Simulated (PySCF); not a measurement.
**C4H5B: core binding energies at several levels of theory**

How much do the core binding energies of C4H5B (`BC(=C)C#C`) depend on the level of theory, and what does each level cost?

Programs: PySCF 2.14.0, with density-fitted response routines of our own. Each step states its level of theory. These are calculated values for one molecule in the gas phase, unless marked as measured. Atoms are numbered from 0 throughout.

## (1) The molecule as given

10 atoms, charge 0, multiplicity 1; geometry from: GFN2-xTB. The atoms were then displaced at random by about 0.01 Å, so the start is not that level's minimum.

Bonds of the start (Å): B0–C1 1.52, C1–C2 1.35, C1–C3 1.46, C3–C4 1.17, B0–H5 1.19, B0–H6 1.18, C2–H7 1.04, C2–H8 1.08, C4–H9 1.04.

## (2) Optimising the geometry at PBE0-D3(BJ)/def2-SVP

The job: settings as JSON, then the geometry in Å.

```
{"job": {"xc": "PBE0", "basis": "def2-SVP", "d3": "d3bj", "grid": 1, "shake": 0.01, "kind": "geom"}, "charge": 0, "multiplicity": 1}
B     -0.936190     1.232980     0.410530
C     -0.238800    -0.071180     0.046050
C     -0.878870    -1.260380     0.046880
C      1.177130    -0.024500    -0.303490
C      2.304740     0.024560    -0.601160
H     -2.093760     1.232560     0.689480
H     -0.366280     2.270390     0.391450
H     -1.886130    -1.330920     0.308210
H     -0.352880    -2.173080    -0.173650
H      3.321480     0.078640    -0.835350
```

The run is started by

```bash
> OMP_NUM_THREADS=1 python probes_run.py task.json out
```

One launch serves the whole session: the jobs run in the order shown.

Standard output:

```text
step   0  E = -179.79686825  max force = 0.119412
step   1  E = -179.80594234  max force = 0.011958
step   2  E = -179.80611574  max force = 0.002206
step   3  E = -179.80615922  max force = 0.002137
step   4  E = -179.80617071  max force = 0.000228
optimisation converged
```

It took 9.1 s on 1 thread of Intel Xeon 6975P-C, shared host; peak memory 0.39 GiB.

The steps of the relaxation:

```tsv
step	energy from step 0 (eV)	largest force component (eV/Å)
0	0.0000	6.1404
1	-0.2469	0.6149
2	-0.2516	0.1134
3	-0.2528	0.1099
4	-0.2531	0.0117
```

Close pairs (by a distance rule), those that changed most:

```tsv
bond	before (Å)	after (Å)	change (Å)
C2–H7	1.043	1.093	+0.050
C3–C4	1.167	1.214	+0.046
B0–C1	1.523	1.554	+0.031
C4–H9	1.045	1.074	+0.029
C1–C3	1.459	1.431	-0.028
B0–H6	1.184	1.206	+0.022
C2–H8	1.076	1.095	+0.019
B0–H5	1.191	1.209	+0.019
```

The next job starts from the end point, and lists it.

```tsv
at the end point	value
rotational constants (GHz, main isotopes)	10.231, 3.977, 2.864
dipole moment (D)	1.18
```

## (3) Core-electron binding energies: SCAN, X2C

The job: settings as JSON, then the geometry in Å.

```
{"job": {"kind": "xps"}, "charge": 0, "multiplicity": 1}
B     -1.014175     1.225665     0.381661
C     -0.262329    -0.088739     0.032362
C     -0.935787    -1.263668     0.109497
C      1.115727    -0.059276    -0.351566
C      2.284555    -0.001649    -0.673554
H     -2.184704     1.157882     0.677388
H     -0.452136     2.292792     0.367307
H     -1.989303    -1.272599     0.400392
H     -0.462836    -2.226642    -0.110446
H      3.319283     0.050059    -0.957232
```

Level: delta-SCF UKS SCAN, pcX-2 on the ionised atom, pcseg-1 elsewhere, spin-free X2C.

Standard output:

```text
ground state, core basis on atom 0 (B), 126 functions
  cycle   1  E = -180.05759859  |g| = 3.74e-01
  cycle   2  E = -180.04040760  |g| = 4.27e-01
  cycle   3  E = -180.09070089  |g| = 1.83e-01
  cycle   4  E = -180.10113763  |g| = 2.86e-02
  cycle   5  E = -180.10137762  |g| = 9.56e-03
  cycle   6  E = -180.10140397  |g| = 3.54e-03
  cycle   7  E = -180.10140327  |g| = 4.05e-03
  cycle   8  E = -180.10140770  |g| = 4.06e-04
  E(ground) = -180.10987951 Eh
hole in B 1s of atom 0
  cycle   1  E = -172.48157623  |g| = 1.15e+00
  cycle   2  E = -170.65769753  |g| = 1.95e+00
  cycle   3  E = -172.67774134  |g| = 5.65e-01
  cycle   4  E = -172.77298685  |g| = 4.41e-01
  cycle   5  E = -172.88764354  |g| = 2.04e-01
  cycle   6  E = -172.91023374  |g| = 7.05e-02
  cycle   7  E = -172.91197675  |g| = 7.34e-02
  cycle   8  E = -172.91542955  |g| = 3.64e-02
  cycle   9  E = -172.91666056  |g| = 1.85e-02
  cycle  10  E = -172.91691111  |g| = 5.40e-03
  cycle  11  E = -172.91692690  |g| = 5.09e-03
  cycle  12  E = -172.91694566  |g| = 1.80e-03
  cycle  13  E = -172.91695161  |g| = 8.18e-04
  cycle  14  E = -172.91695331  |g| = 4.26e-04
  E(ion) = -172.92473586 Eh   <S^2> = 1.3530   hole on atom = 1.000   binding energy = 195.518 eV
ground state, core basis on atom 1 (C), 126 functions
  cycle   1  E = -180.11187788  |g| = 5.88e-02
  cycle   2  E = -180.11140389  |g| = 4.37e-02
  cycle   3  E = -180.11112954  |g| = 5.20e-02
  cycle   4  E = -180.11197125  |g| = 9.16e-03
  cycle   5  E = -180.11199511  |g| = 2.82e-03
  cycle   6  E = -180.11199560  |g| = 3.35e-04
  E(ground) = -180.11945256 Eh
hole in C 1s of atom 1
  cycle   1  E = -168.83773734  |g| = 1.51e+00
  cycle   2  E = -167.81695093  |g| = 2.00e+00
  cycle   3  E = -169.15523941  |g| = 7.09e-01
  cycle   4  E = -169.27132007  |g| = 4.95e-01
  cycle   5  E = -169.39929529  |g| = 1.56e-01
  cycle   6  E = -169.40805360  |g| = 8.81e-02
  cycle   7  E = -169.41307184  |g| = 2.20e-02
  cycle   8  E = -169.41349440  |g| = 8.52e-03
  cycle   9  E = -169.41367118  |g| = 6.08e-03
  cycle  10  E = -169.41384373  |g| = 5.80e-03
  cycle  11  E = -169.41399430  |g| = 5.61e-03
  cycle  12  E = -169.41422105  |g| = 4.75e-03
  cycle  13  E = -169.41428821  |g| = 2.35e-03
  cycle  14  E = -169.41431462  |g| = 2.35e-03
  cycle  15  E = -169.41431028  |g| = 1.76e-03
  cycle  16  E = -169.41432078  |g| = 5.86e-04
  cycle  17  E = -169.41432095  |g| = 4.94e-04
  E(ion) = -169.42001095 Eh   <S^2> = 0.9061   hole on atom = 1.000   binding energy = 291.147 eV
ground state, core basis on atom 2 (C), 126 functions
  cycle   1  E = -180.11102849  |g| = 5.97e-02
  cycle   2  E = -180.11038481  |g| = 5.32e-02
  cycle   3  E = -180.11050359  |g| = 4.73e-02
  cycle   4  E = -180.11116693  |g| = 6.58e-03
  cycle   5  E = -180.11117991  |g| = 1.90e-03
  cycle   6  E = -180.11117972  |g| = 6.18e-04
  cycle   7  E = -180.11118080  |g| = 1.19e-04
  E(ground) = -180.11803058 Eh
hole in C 1s of atom 2
  cycle   1  E = -168.82674076  |g| = 1.50e+00
  cycle   2  E = -167.38084380  |g| = 2.12e+00
  cycle   3  E = -169.12810802  |g| = 7.01e-01
  cycle   4  E = -169.19552238  |g| = 5.87e-01
  cycle   5  E = -169.40205994  |g| = 2.15e-01
  cycle   6  E = -169.42528264  |g| = 6.60e-02
  cycle   7  E = -169.42820289  |g| = 1.43e-02
  cycle   8  E = -169.42842526  |g| = 7.37e-03
  cycle   9  E = -169.42852052  |g| = 7.02e-03
  cycle  10  E = -169.42860487  |g| = 3.48e-03
  cycle  11  E = -169.42867133  |g| = 2.37e-03
  cycle  12  E = -169.42868525  |g| = 1.05e-03
  cycle  13  E = -169.42868831  |g| = 5.07e-04
  cycle  14  E = -169.42868869  |g| = 2.48e-04
  E(ion) = -169.43458983 Eh   <S^2> = 0.8604   hole on atom = 1.000   binding energy = 290.711 eV
ground state, core basis on atom 3 (C), 126 functions
  cycle   1  E = -180.11470409  |g| = 5.80e-02
  cycle   2  E = -180.11438602  |g| = 3.89e-02
  cycle   3  E = -180.11406374  |g| = 5.18e-02
  cycle   4  E = -180.11478771  |g| = 7.69e-03
  cycle   5  E = -180.11480280  |g| = 2.67e-03
  cycle   6  E = -180.11480652  |g| = 4.18e-04
  E(ground) = -180.12281900 Eh
hole in C 1s of atom 3
  cycle   1  E = -168.86025006  |g| = 1.51e+00
  cycle   2  E = -167.77741642  |g| = 2.03e+00
  cycle   3  E = -169.08522127  |g| = 8.59e-01
  cycle   4  E = -169.35000337  |g| = 3.64e-01
  cycle   5  E = -169.41508587  |g| = 1.47e-01
  cycle   6  E = -169.42798608  |g| = 6.07e-02
  cycle   7  E = -169.43024935  |g| = 2.70e-02
  cycle   8  E = -169.43096952  |g| = 1.17e-02
  cycle   9  E = -169.43135155  |g| = 8.53e-03
  cycle  10  E = -169.43164944  |g| = 5.35e-03
  cycle  11  E = -169.43174439  |g| = 3.21e-03
  cycle  12  E = -169.43177528  |g| = 1.61e-03
  cycle  13  E = -169.43178683  |g| = 9.93e-04
  cycle  14  E = -169.43179219  |g| = 5.41e-04
  cycle  15  E = -169.43179334  |g| = 2.22e-04
  E(ion) = -169.43780465 Eh   <S^2> = 0.8961   hole on atom = 1.000   binding energy = 290.754 eV
ground state, core basis on atom 4 (C), 126 functions
  cycle   1  E = -180.11417240  |g| = 6.22e-02
  cycle   2  E = -180.11277059  |g| = 7.85e-02
  cycle   3  E = -180.11364701  |g| = 5.20e-02
  cycle   4  E = -180.11436717  |g| = 8.05e-03
  cycle   5  E = -180.11438499  |g| = 1.84e-03
  cycle   6  E = -180.11438678  |g| = 5.40e-04
  cycle   7  E = -180.11438711  |g| = 5.56e-05
  E(ground) = -180.12204039 Eh
hole in C 1s of atom 4
  cycle   1  E = -168.86789128  |g| = 1.50e+00
  cycle   2  E = -167.30664764  |g| = 2.15e+00
  cycle   3  E = -169.24320365  |g| = 5.86e-01
  cycle   4  E = -169.36752177  |g| = 3.62e-01
  cycle   5  E = -169.44130854  |g| = 1.30e-01
  cycle   6  E = -169.44904716  |g| = 6.97e-02
  cycle   7  E = -169.45190085  |g| = 2.17e-02
  cycle   8  E = -169.45223802  |g| = 1.37e-02
  cycle   9  E = -169.45240104  |g| = 7.32e-03
  cycle  10  E = -169.45253537  |g| = 5.28e-03
  cycle  11  E = -169.45258073  |g| = 1.73e-03
  cycle  12  E = -169.45258620  |g| = 6.90e-04
  cycle  13  E = -169.45258806  |g| = 3.77e-04
  E(ion) = -169.45880578 Eh   <S^2> = 0.8427   hole on atom = 1.000   binding energy = 290.161 eV
```

Wall time 16 s (1 thread of Intel Xeon 6975P-C, shared host); peak memory 0.44 GiB.

Binding energies by hole, beside the orbital energy of the ground state; the difference holds orbital relaxation and, for a density functional, its self-interaction error:

```tsv
hole	stands for	environment	ΔSCF (eV)	−ε (eV)	⟨S²⟩
B1s on B0	B0	boron bonded to C, 2 H	195.52 (doubtful)	180.4	1.353
C1s on C1	C1	fully substituted alkene carbon	291.15 (doubtful)	274.4	0.906
C1s on C2	C2	terminal =CH2 carbon	290.71 (doubtful)	274.7	0.860
C1s on C3	C3	alkyne carbon	290.75 (doubtful)	273.9	0.896
C1s on C4	C4	terminal alkyne carbon	290.16	273.7	0.843
```

Doubtful: the ion did not converge, its hole moved, or its ⟨S²⟩ is well above 0.75. Rows just under that mark are hardly safer.

## (4) Core-electron binding energies: B3LYP, X2C

The job, as its differences from that of step 3:

```diff
@@ -1,2 +1,2 @@
-{"job": {"kind": "xps"}, "charge": 0, "multiplicity": 1}
+{"job": {"kind": "xps", "xc": "B3LYP"}, "charge": 0, "multiplicity": 1}
 B     -1.014175     1.225665     0.381661
```

Method: delta-SCF UKS B3LYP, pcX-2 on the ionised atom, pcseg-1 elsewhere, spin-free X2C.

Standard output:

```text
ground state, core basis on atom 0 (B), 126 functions
  cycle   1  E = -180.19552089  |g| = 3.05e-01
  cycle   2  E = -180.19350669  |g| = 3.09e-01
  cycle   3  E = -180.22016993  |g| = 1.14e-01
  cycle   4  E = -180.22375455  |g| = 2.68e-02
  cycle   5  E = -180.22395024  |g| = 5.40e-03
  cycle   6  E = -180.22395827  |g| = 1.97e-03
  cycle   7  E = -180.22395809  |g| = 1.33e-03
  cycle   8  E = -180.22395856  |g| = 8.03e-05
  E(ground) = -180.22401062 Eh
hole in B 1s of atom 0
  cycle   1  E = -172.59019966  |g| = 1.15e+00
  cycle   2  E = -170.96172025  |g| = 1.87e+00
  cycle   3  E = -172.82288621  |g| = 5.25e-01
  cycle   4  E = -172.97546079  |g| = 2.68e-01
  cycle   5  E = -172.99502487  |g| = 2.03e-01
  cycle   6  E = -173.01662112  |g| = 3.05e-02
  cycle   7  E = -173.01767898  |g| = 2.46e-02
  cycle   8  E = -173.01846316  |g| = 1.56e-02
  cycle   9  E = -173.01947342  |g| = 1.30e-02
  cycle  10  E = -173.01984041  |g| = 5.84e-03
  cycle  11  E = -173.01989045  |g| = 2.31e-03
  cycle  12  E = -173.01988943  |g| = 1.25e-03
  cycle  13  E = -173.01989462  |g| = 3.39e-04
  E(ion) = -173.01998401 Eh   <S^2> = 1.1399   hole on atom = 1.000   binding energy = 196.032 eV
ground state, core basis on atom 1 (C), 126 functions
  cycle   1  E = -180.23191689  |g| = 4.32e-02
  cycle   2  E = -180.23176026  |g| = 2.98e-02
  cycle   3  E = -180.23173271  |g| = 3.17e-02
  cycle   4  E = -180.23197997  |g| = 6.57e-03
  cycle   5  E = -180.23199045  |g| = 1.17e-03
  cycle   6  E = -180.23199112  |g| = 2.07e-04
  E(ground) = -180.23211239 Eh
hole in C 1s of atom 1
  cycle   1  E = -168.96421401  |g| = 1.52e+00
  cycle   2  E = -168.15630788  |g| = 1.91e+00
  cycle   3  E = -169.38013167  |g| = 5.58e-01
  cycle   4  E = -169.44761619  |g| = 4.01e-01
  cycle   5  E = -169.52639098  |g| = 9.02e-02
  cycle   6  E = -169.52977971  |g| = 3.44e-02
  cycle   7  E = -169.53046299  |g| = 9.24e-03
  cycle   8  E = -169.53053682  |g| = 2.78e-03
  cycle   9  E = -169.53056478  |g| = 1.67e-03
  cycle  10  E = -169.53058508  |g| = 8.48e-04
  cycle  11  E = -169.53058880  |g| = 3.36e-04
  E(ion) = -169.53070197 Eh   <S^2> = 0.7770   hole on atom = 1.000   binding energy = 291.200 eV
ground state, core basis on atom 2 (C), 126 functions
  cycle   1  E = -180.23148480  |g| = 4.53e-02
  cycle   2  E = -180.23118801  |g| = 3.86e-02
  cycle   3  E = -180.23139541  |g| = 2.64e-02
  cycle   4  E = -180.23158775  |g| = 1.68e-03
  cycle   5  E = -180.23158973  |g| = 4.37e-04
  E(ground) = -180.23156848 Eh
hole in C 1s of atom 2
  cycle   1  E = -168.95080802  |g| = 1.51e+00
  cycle   2  E = -167.77995842  |g| = 2.05e+00
  cycle   3  E = -169.35507870  |g| = 5.63e-01
  cycle   4  E = -169.39649780  |g| = 4.84e-01
  cycle   5  E = -169.53107024  |g| = 1.45e-01
  cycle   6  E = -169.54128582  |g| = 3.63e-02
  cycle   7  E = -169.54207248  |g| = 8.55e-03
  cycle   8  E = -169.54212859  |g| = 4.09e-03
  cycle   9  E = -169.54215766  |g| = 2.09e-03
  cycle  10  E = -169.54218085  |g| = 9.64e-04
  cycle  11  E = -169.54218416  |g| = 3.23e-04
  E(ion) = -169.54221337 Eh   <S^2> = 0.7896   hole on atom = 1.000   binding energy = 290.872 eV
ground state, core basis on atom 3 (C), 126 functions
  cycle   1  E = -180.23493758  |g| = 4.58e-02
  cycle   2  E = -180.23458313  |g| = 4.38e-02
  cycle   3  E = -180.23479648  |g| = 3.22e-02
  cycle   4  E = -180.23504672  |g| = 6.41e-03
  cycle   5  E = -180.23505742  |g| = 1.36e-03
  cycle   6  E = -180.23505815  |g| = 1.69e-04
  E(ground) = -180.23528867 Eh
hole in C 1s of atom 3
  cycle   1  E = -168.98368771  |g| = 1.52e+00
  cycle   2  E = -168.04885889  |g| = 1.99e+00
  cycle   3  E = -169.30966111  |g| = 7.20e-01
  cycle   4  E = -169.48976392  |g| = 3.07e-01
  cycle   5  E = -169.53870478  |g| = 8.25e-02
  cycle   6  E = -169.54264891  |g| = 2.65e-02
  cycle   7  E = -169.54304142  |g| = 1.14e-02
  cycle   8  E = -169.54315653  |g| = 4.19e-03
  cycle   9  E = -169.54321332  |g| = 2.60e-03
  cycle  10  E = -169.54324441  |g| = 9.34e-04
  cycle  11  E = -169.54324678  |g| = 3.41e-04
  E(ion) = -169.54348457 Eh   <S^2> = 0.7876   hole on atom = 1.000   binding energy = 290.939 eV
ground state, core basis on atom 4 (C), 126 functions
  cycle   1  E = -180.23436339  |g| = 4.65e-02
  cycle   2  E = -180.23376701  |g| = 5.32e-02
  cycle   3  E = -180.23423432  |g| = 3.14e-02
  cycle   4  E = -180.23448714  |g| = 1.69e-03
  cycle   5  E = -180.23448839  |g| = 3.71e-04
  E(ground) = -180.23465441 Eh
hole in C 1s of atom 4
  cycle   1  E = -168.99001694  |g| = 1.51e+00
  cycle   2  E = -167.88008788  |g| = 2.01e+00
  cycle   3  E = -169.41927815  |g| = 5.21e-01
  cycle   4  E = -169.52169626  |g| = 2.78e-01
  cycle   5  E = -169.56209971  |g| = 6.00e-02
  cycle   6  E = -169.56392832  |g| = 2.86e-02
  cycle   7  E = -169.56431641  |g| = 7.58e-03
  cycle   8  E = -169.56436816  |g| = 5.17e-03
  cycle   9  E = -169.56439814  |g| = 2.46e-03
  cycle  10  E = -169.56441592  |g| = 1.33e-03
  cycle  11  E = -169.56441902  |g| = 2.66e-04
  E(ion) = -169.56458417 Eh   <S^2> = 0.7818   hole on atom = 1.000   binding energy = 290.347 eV
```

It took 16 s on 1 thread of Intel Xeon 6975P-C, shared host; peak memory 0.48 GiB.

The holes in one table. −ε is the ground-state orbital energy:

```tsv
hole	stands for	environment	ΔSCF (eV)	−ε (eV)	⟨S²⟩
B1s on B0	B0	boron bonded to C, 2 H	196.03 (doubtful)	184.0	1.140
C1s on C1	C1	fully substituted alkene carbon	291.20	277.7	0.777
C1s on C2	C2	terminal =CH2 carbon	290.87	278.1	0.790
C1s on C3	C3	alkyne carbon	290.94	277.2	0.788
C1s on C4	C4	terminal alkyne carbon	290.35	277.1	0.782
```

Doubtful: the ion did not converge, its hole moved, or its ⟨S²⟩ is well above 0.75.

## (5) Core holes by ΔSCF: PBE0, X2C

The job, as its differences from that of step 4:

```diff
@@ -1,2 +1,2 @@
-{"job": {"kind": "xps", "xc": "B3LYP"}, "charge": 0, "multiplicity": 1}
+{"job": {"kind": "xps", "xc": "PBE0"}, "charge": 0, "multiplicity": 1}
 B     -1.014175     1.225665     0.381661
```

Method: delta-SCF UKS PBE0, pcX-2 on the ionised atom, pcseg-1 elsewhere, spin-free X2C.

Standard output:

```text
ground state, core basis on atom 0 (B), 126 functions
  cycle   1  E = -179.94936531  |g| = 2.79e-01
  cycle   2  E = -179.95095862  |g| = 2.65e-01
  cycle   3  E = -179.97023638  |g| = 1.00e-01
  cycle   4  E = -179.97296440  |g| = 2.28e-02
  cycle   5  E = -179.97310348  |g| = 4.29e-03
  cycle   6  E = -179.97310958  |g| = 1.07e-03
  cycle   7  E = -179.97311074  |g| = 2.35e-04
  E(ground) = -179.97317123 Eh
hole in B 1s of atom 0
  cycle   1  E = -172.36362058  |g| = 1.16e+00
  cycle   2  E = -170.88642658  |g| = 1.78e+00
  cycle   3  E = -172.59687823  |g| = 5.20e-01
  cycle   4  E = -172.76136165  |g| = 2.24e-01
  cycle   5  E = -172.77121329  |g| = 1.88e-01
  cycle   6  E = -172.79009976  |g| = 3.26e-02
  cycle   7  E = -172.79167399  |g| = 2.67e-02
  cycle   8  E = -172.79283833  |g| = 2.12e-02
  cycle   9  E = -172.79461598  |g| = 1.48e-02
  cycle  10  E = -172.79495674  |g| = 3.56e-03
  cycle  11  E = -172.79498146  |g| = 1.27e-03
  cycle  12  E = -172.79498848  |g| = 5.16e-04
  cycle  13  E = -172.79498806  |g| = 2.86e-04
  E(ion) = -172.79507418 Eh   <S^2> = 1.2294   hole on atom = 1.000   binding energy = 195.326 eV
ground state, core basis on atom 1 (C), 126 functions
  cycle   1  E = -179.98250861  |g| = 5.89e-02
  cycle   2  E = -179.98240736  |g| = 2.54e-02
  cycle   3  E = -179.98220578  |g| = 3.79e-02
  cycle   4  E = -179.98256866  |g| = 5.00e-03
  cycle   5  E = -179.98257465  |g| = 6.40e-04
  cycle   6  E = -179.98257427  |g| = 1.72e-04
  E(ground) = -179.98271225 Eh
hole in C 1s of atom 1
  cycle   1  E = -168.73337562  |g| = 1.52e+00
  cycle   2  E = -168.07888553  |g| = 1.79e+00
  cycle   3  E = -169.16679760  |g| = 5.24e-01
  cycle   4  E = -169.23585924  |g| = 3.52e-01
  cycle   5  E = -169.29616191  |g| = 7.52e-02
  cycle   6  E = -169.29859333  |g| = 2.66e-02
  cycle   7  E = -169.29902697  |g| = 7.54e-03
  cycle   8  E = -169.29910378  |g| = 3.68e-03
  cycle   9  E = -169.29917183  |g| = 2.32e-03
  cycle  10  E = -169.29922094  |g| = 1.11e-03
  cycle  11  E = -169.29922716  |g| = 4.81e-04
  E(ion) = -169.29934377 Eh   <S^2> = 0.7946   hole on atom = 1.000   binding energy = 290.709 eV
ground state, core basis on atom 2 (C), 126 functions
  cycle   1  E = -179.98116721  |g| = 6.09e-02
  cycle   2  E = -179.98091871  |g| = 3.70e-02
  cycle   3  E = -179.98095010  |g| = 3.52e-02
  cycle   4  E = -179.98127974  |g| = 3.52e-03
  cycle   5  E = -179.98128254  |g| = 9.16e-04
  cycle   6  E = -179.98128321  |g| = 1.11e-04
  E(ground) = -179.98128740 Eh
hole in C 1s of atom 2
  cycle   1  E = -168.72002415  |g| = 1.51e+00
  cycle   2  E = -167.74732781  |g| = 1.92e+00
  cycle   3  E = -169.14307984  |g| = 5.33e-01
  cycle   4  E = -169.20226391  |g| = 4.22e-01
  cycle   5  E = -169.30191976  |g| = 1.33e-01
  cycle   6  E = -169.31061651  |g| = 2.75e-02
  cycle   7  E = -169.31112406  |g| = 7.92e-03
  cycle   8  E = -169.31120320  |g| = 4.47e-03
  cycle   9  E = -169.31126394  |g| = 3.05e-03
  cycle  10  E = -169.31131924  |g| = 1.35e-03
  cycle  11  E = -169.31132609  |g| = 4.81e-04
  E(ion) = -169.31137130 Eh   <S^2> = 0.8118   hole on atom = 1.000   binding energy = 290.343 eV
ground state, core basis on atom 3 (C), 126 functions
  cycle   1  E = -179.98511711  |g| = 6.10e-02
  cycle   2  E = -179.98485823  |g| = 3.91e-02
  cycle   3  E = -179.98484938  |g| = 3.97e-02
  cycle   4  E = -179.98523649  |g| = 6.78e-03
  cycle   5  E = -179.98524997  |g| = 1.34e-03
  cycle   6  E = -179.98524971  |g| = 7.99e-05
  E(ground) = -179.98547792 Eh
hole in C 1s of atom 3
  cycle   1  E = -168.75317939  |g| = 1.52e+00
  cycle   2  E = -167.97759352  |g| = 1.87e+00
  cycle   3  E = -169.10568526  |g| = 6.79e-01
  cycle   4  E = -169.27234359  |g| = 2.68e-01
  cycle   5  E = -169.30972190  |g| = 6.71e-02
  cycle   6  E = -169.31239748  |g| = 2.08e-02
  cycle   7  E = -169.31270509  |g| = 1.04e-02
  cycle   8  E = -169.31285622  |g| = 5.42e-03
  cycle   9  E = -169.31299079  |g| = 3.19e-03
  cycle  10  E = -169.31304743  |g| = 1.05e-03
  cycle  11  E = -169.31305076  |g| = 5.30e-04
  cycle  12  E = -169.31305236  |g| = 2.71e-04
  E(ion) = -169.31328364 Eh   <S^2> = 0.8119   hole on atom = 1.000   binding energy = 290.405 eV
ground state, core basis on atom 4 (C), 126 functions
  cycle   1  E = -179.98406508  |g| = 6.21e-02
  cycle   2  E = -179.98348828  |g| = 5.33e-02
  cycle   3  E = -179.98370415  |g| = 4.45e-02
  cycle   4  E = -179.98420726  |g| = 9.04e-04
  cycle   5  E = -179.98420755  |g| = 2.70e-04
  E(ground) = -179.98438706 Eh
hole in C 1s of atom 4
  cycle   1  E = -168.75995473  |g| = 1.51e+00
  cycle   2  E = -167.87594457  |g| = 1.87e+00
  cycle   3  E = -169.19700784  |g| = 5.13e-01
  cycle   4  E = -169.30144134  |g| = 2.48e-01
  cycle   5  E = -169.33226540  |g| = 6.05e-02
  cycle   6  E = -169.33418467  |g| = 2.69e-02
  cycle   7  E = -169.33458192  |g| = 7.90e-03
  cycle   8  E = -169.33467114  |g| = 5.44e-03
  cycle   9  E = -169.33473021  |g| = 2.98e-03
  cycle  10  E = -169.33476641  |g| = 1.47e-03
  cycle  11  E = -169.33476981  |g| = 3.31e-04
  E(ion) = -169.33494869 Eh   <S^2> = 0.7979   hole on atom = 1.000   binding energy = 289.786 eV
```

Run time: 16 s. Hardware: 1 thread of Intel Xeon 6975P-C, shared host; peak memory 0.48 GiB.

Binding energies by hole, beside the orbital energy of the ground state; the difference holds orbital relaxation and, for a density functional, its self-interaction error:

```tsv
hole	stands for	environment	ΔSCF (eV)	−ε (eV)	⟨S²⟩
B1s on B0	B0	boron bonded to C, 2 H	195.33 (doubtful)	185.0	1.229
C1s on C1	C1	fully substituted alkene carbon	290.71	279.1	0.795
C1s on C2	C2	terminal =CH2 carbon	290.34	279.5	0.812
C1s on C3	C3	alkyne carbon	290.41	278.7	0.812
C1s on C4	C4	terminal alkyne carbon	289.79	278.4	0.798
```

Doubtful: the ion did not converge, its hole moved, or its ⟨S²⟩ is well above 0.75.

(Continued in part 2 of 3.)
